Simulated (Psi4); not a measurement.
# GeH4O2 (SMILES [OH][GeH2][OH]): BLYP/cc-pVDZ

What is the vertical singlet–triplet gap of GeH4O2 at BLYP/cc-pVDZ? 

Program for the calculation: Psi4 1.11.

**1. The molecule**

The species is GeH4O2 (7 atoms), meant as a singlet with charge 0. SMILES: `[OH][GeH2][OH]`. The coordinates come from a PBE0-D4/def2-TZVP relaxation. This is one conformer, not always the lowest.

Bond lengths: O1–Ge2 1.776 Å, Ge2–O3 1.773 Å, O1–H4 0.959 Å, Ge2–H5 1.543 Å, Ge2–H6 1.525 Å, O3–H7 0.959 Å. Angles: O1–Ge2–O3 110.8°, O1–Ge2–H5 108.6°, O1–Ge2–H6 106.6°, O3–Ge2–H5 109.7°, O3–Ge2–H6 104.9°, Ge2–O1–H4 113.3°, Ge2–O3–H7 113.6°, H5–Ge2–H6 116.1°.

**2. A single-point energy at BLYP/cc-pVDZ**

File job.dat:

```
memory 2.2 GB

molecule {
  0 1
  O
  Ge 1 r2
  O 2 r3 1 a3
  H 1 r4 2 a4 3 d4
  H 2 r5 3 a5 1 d5
  H 2 r6 5 a6 1 d6
  H 3 r7 2 a7 6 d7

  r2 = 1.775697
  r3 = 1.773283
  a3 = 110.80889
  r4 = 0.959016
  a4 = 113.31688
  d4 = -91.49828
  r5 = 1.542814
  a5 = 109.7308
  d5 = -119.91567
  r6 = 1.524904
  a6 = 116.11333
  d6 = -120.07556
  r7 = 0.959423
  a7 = 113.64464
  d7 = -175.24423
  symmetry c1
}

set basis cc-pVDZ
set reference rks
set puream true
set e_convergence 1e-09
set d_convergence 1e-08
set scf_type pk
set dft_radial_points 99
set dft_spherical_points 590

energy("blyp")
```

On the command line:

```sh
psi4 -n 1 job.dat job.out
```

job.out:

```text
Psi4 1.11 release

   => Loading Basis Set <=

    Name: CC-PVDZ
    Role: ORBITAL
    Keyword: BASIS

         ---------------------------------------------------------
                                   SCF
                              RKS Reference
                        1 Threads,   2098 MiB Core
         ---------------------------------------------------------

  ==> Geometry <==

    Molecular point group: c1
    Full point group: C1

    Geometry (in Angstrom), charge = 0, multiplicity = 1:

       Center              X                  Y                   Z               Mass
    ------------   -----------------  -----------------  -----------------  -----------------
         O           -0.014908588317     0.248231101327    -1.602222664725    15.994914619570
         GE          -0.014908588317     0.248231101327     0.173474335275    73.921177761000
         O           -0.014908588317    -1.409381653730     0.803436677292    15.994914619570
         H            0.865483292168     0.271258526891    -1.981816609229     1.007825032230
         H            1.243830444777     0.992408648944     0.665460984268     1.007825032230
         H           -1.353890525340     0.833103181260     0.609804750967     1.007825032230
         H            0.811300724678    -1.875532967684     0.660001616903     1.007825032230

  Running in c1 symmetry.

  Rotational constants: A =      0.52319  B =      0.21391  C =      0.16596 [cm^-1]
  Rotational constants: A =  15684.98187  B =   6412.90177  C =   4975.47821 [MHz]
  Nuclear repulsion =  219.679536456981879

  Charge       = 0
  Multiplicity = 1
  Electrons    = 52
  Nalpha       = 26
  Nbeta        = 26

  ==> Algorithm <==

  SCF Algorithm Type is PK.
  DIIS enabled.
  MOM disabled.
  Fractional occupation disabled.
  Guess Type is SAD.
  Energy threshold   = 1.00e-09
  Density threshold  = 1.00e-08
  Integral threshold = 1.00e-12

  ==> Primary Basis <==

  Basis Set: CC-PVDZ
    Blend: CC-PVDZ
    Number of shells: 35
    Number of basis functions: 75
    Number of Cartesian functions: 79
    Spherical Harmonics?: true
    Max angular momentum: 2

  ==> DFT Potential <==

   => LibXC <=

    Version 7.1.2

   => Composite Functional: BLYP <=

    BLYP GGA Exchange-Correlation Functional

    Deriv               =              1
    GGA                 =           TRUE
    Meta                =          FALSE

    Exchange Hybrid     =          FALSE
    MP2 Hybrid          =          FALSE

   => Exchange Functionals <=

    1.0000     XC_GGA_X_B88

   => Correlation Functionals <=

    1.0000     XC_GGA_C_LYP

   => LibXC Density Thresholds  <==

    XC_GGA_C_LYP:  1.00E-14
    XC_GGA_X_B88:  1.00E-15

   => Molecular Quadrature <=

    Radial Scheme          =       TREUTLER
    Pruning Scheme         =           NONE
    Nuclear Scheme         =       TREUTLER

    Blocking Scheme        =         OCTREE
    BS radius alpha        =              1
    Pruning alpha          =              1
    Radial Points          =             99
    Spherical Points       =            590
    Total Points           =         389945
    Total Blocks           =           2821
    Max Points             =            256
    Max Functions          =             75
    Weights Tolerance      =       1.00E-15

  ==> Integral Setup <==

  Using in-core PK algorithm.
   Calculation information:
      Number of atoms:                   7
      Number of AO shells:              35
      Number of primitives:            154
      Number of atomic orbitals:        79
      Number of basis functions:        75

      Integral cutoff                 1.00e-12
      Number of threads:                 1

  Performing in-core PK
  Using 8125350 doubles for integral storage.
  We computed 197227 shell quartets total.
  Whereas there are 198765 unique shell quartets.

  ==> DiskJK: Disk-Based J/K Matrices <==

    J tasked:                  Yes
    K tasked:                   No
    wK tasked:                  No
    Memory [MiB]:              830
    Schwarz Cutoff:          1E-12

  Cached 100.0% of DFT collocation blocks in 0.726 [GiB].

  Minimum eigenvalue in the overlap matrix is 2.0437755807E-02.
  Reciprocal condition number of the overlap matrix is 5.2438235982E-03.
    Using symmetric orthogonalization.

  ==> Pre-Iterations <==

  SCF Guess: Superposition of Atomic Densities via on-the-fly atomic UHF (no occupation information).

   -------------------------
    Irrep   Nso     Nmo
   -------------------------
     A         75      75
   -------------------------
    Total      75      75
   -------------------------

  ==> Iterations <==

                        Total Energy        Delta E     RMS |[F,P]|

   @RKS iter SAD: -2226.38930426086836   -2.22639e+03   0.00000e+00
   @RKS iter   1: -2229.09011417978991   -2.70081e+00   1.75375e-02 DIIS/ADIIS
   @RKS iter   2: -2228.36573793552452    7.24376e-01   2.63679e-02 DIIS/ADIIS
   @RKS iter   3: -2229.79914549993964   -1.43341e+00   5.81764e-03 DIIS/ADIIS
   @RKS iter   4: -2229.86610924399611   -6.69637e-02   2.20049e-03 DIIS/ADIIS
   @RKS iter   5: -2229.87633094731109   -1.02217e-02   2.36510e-04 DIIS/ADIIS
   @RKS iter   6: -2229.87647720930090   -1.46262e-04   7.46894e-05 DIIS
   @RKS iter   7: -2229.87648401598790   -6.80669e-06   5.22331e-05 DIIS
   @RKS iter   8: -2229.87649007000391   -6.05402e-06   3.12482e-06 DIIS
   @RKS iter   9: -2229.87649011067606   -4.06721e-08   6.03836e-07 DIIS
   @RKS iter  10: -2229.87649011244184   -1.76578e-09   6.86493e-08 DIIS
   @RKS iter  11: -2229.87649011246185   -2.00089e-11   8.83419e-09 DIIS
  Energy and wave function converged.

  ==> Post-Iterations <==

   Electrons on quadrature grid:
      Ntotal   =   51.9999997171 ; deviation = -2.829e-07

    Orbital Energies [Eh]
    ---------------------

    Doubly Occupied:

       1A   -397.234239     2A    -49.237060     3A    -43.862246
       4A    -43.862087     5A    -43.861866     6A    -18.780858
       7A    -18.780082     8A     -6.001812     9A     -4.221457
      10A     -4.220561    11A     -4.218815    12A     -1.132688
      13A     -1.129402    14A     -1.125488    15A     -1.124157
      16A     -1.124100    17A     -0.891449    18A     -0.872800
      19A     -0.514890    20A     -0.424671    21A     -0.389626
      22A     -0.324753    23A     -0.285486    24A     -0.282864
      25A     -0.244943    26A     -0.238691

    Virtual:

      27A     -0.002573    28A      0.014997    29A      0.030571
      30A      0.085870    31A      0.088775    32A      0.096867
      33A      0.234243    34A      0.265696    35A      0.315815
      36A      0.324452    37A      0.362261    38A      0.415937
      39A      0.435039    40A      0.445134    41A      0.571846
      42A      0.593533    43A      0.683297    44A      0.755888
      45A      0.768785    46A      0.925821    47A      0.961012
      48A      0.977909    49A      1.016095    50A      1.032602
      51A      1.074450    52A      1.249730    53A      1.259188
      54A      1.299603    55A      1.347179    56A      1.362128
      57A      1.442799    58A      1.521422    59A      1.591866
      60A      1.732712    61A      1.749119    62A      1.852725
      63A      1.896363    64A      2.052682    65A      2.065279
      66A      2.536013    67A      2.673544    68A      2.713822
      69A      2.776196    70A      2.851619    71A      2.854168
      72A      2.877425    73A      2.937050    74A      3.557441
      75A      3.563375

    Final Occupation by Irrep:
              A
    DOCC [    26 ]
    NA   [    26 ]
    NB   [    26 ]

  @RKS Final Energy: -2229.87649011246185

   => Energetics <=

    Nuclear Repulsion Energy =            219.6795364569818787
    One-Electron Energy =               -3541.3096189231546305
    Two-Electron Energy =                1189.5232486253498791
    DFT Exchange-Correlation Energy =     -97.7696562716393061
    Empirical Dispersion Energy =           0.0000000000000000
    VV10 Nonlocal Energy =                  0.0000000000000000
    Total Energy =                      -2229.8764901124618518

Computation Completed

Properties will be evaluated at   0.000000,   0.000000,   0.000000 [a0]

Properties computed using the SCF density matrix

 Multipole Moments:

 ------------------------------------------------------------------------------------
     Multipole            Electronic (a.u.)      Nuclear  (a.u.)        Total (a.u.)
 ------------------------------------------------------------------------------------

 L = 1.  Multiply by 2.5417464519 to convert [e a0] to [Debye]
 Dipole X            :         -0.6590685            1.6083680            0.9492995
 Dipole Y            :          2.2465402           -2.1251327            0.1214075
 Dipole Z            :          1.6301246           -1.6736519           -0.0435273
 Magnitude           :                                                    0.9580209

 ------------------------------------------------------------------------------------

	total time  =         11 seconds =       0.18 minutes

    Psi4 run time: 0:00:10.63
```

Wall time 12 s (1 thread of AMD EPYC 9R45 (Zen 5), shared host); peak memory 1.2 GiB.

(Continued in part 2 of 2.)
